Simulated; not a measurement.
# CaZn: the cost of one run

Computed with an electronic-structure code (DFT PBEsol, scalar-relativistic, plane waves, PAW, unless a step's input says otherwise).

## 1. The starting structure

The structure is hexagonal, space group P-6m2 (No. 187). The conventional cell has a = 3.918 Å, b = 3.918 Å, c = 4.331 Å, α = 90.00°, β = 90.00°, γ = 120.00°. Around Ca (site symmetry -6m2) lie 6 Zn at 3.13 Å. Zn (site symmetry -6m2) is surrounded by 6 Ca at 3.13 Å.

As a file:

```xyz
2
Lattice="3.9182 0.0000 0.0000 -1.9591 3.3932 0.0000 0.0000 0.0000 4.3306" Properties=species:S:1:pos:R:3 pbc="T T T"
Ca    0.0000    0.0000    0.0000
Zn    1.9591    1.1311    2.1653
```

The structure comes from the Materials Project (structure only).

## 2. Another functional, on a distorted cell: r2SCAN

The change: strain xx, yy, zz, yz, xz, xy = +3.2, +3.2, +3.2, +0.0, +0.0, +0.0 %.

input.yaml reads:

```yaml
crystal:
  lattice:
    - [4.0441393833, 0.0, 0.0]
    - [-2.0220696916, 3.5023274424, 0.0]
    - [0.0, 0.0, 4.4698576902]
  atoms:
    - { symbol: Ca, position: [0.0, 0.0, 0.0] }
    - { symbol: Zn, position: [0.66666667, 0.33333333, 0.5] }
basis:
  ecutwfc: 500
kpoints:
  mp_grid: { grid: [12, 12, 10] }
hamiltonian:
  xc: r2scan
scf:
  occupations: { method: gaussian, width: 0.1 }
output:
  forces: true
  stress: true
  eigenvalues: true
```

Run with:

```sh
dft run input.yaml --threads 1 --pin off --max-ram 1331MiB --backend cpu --events-out ev --progress --plain --runs-dir out
```

What time and memory should one allow on 1 thread of an x86-64 CPU, shared host?

About 49 s, with a peak of 0.58 GiB.
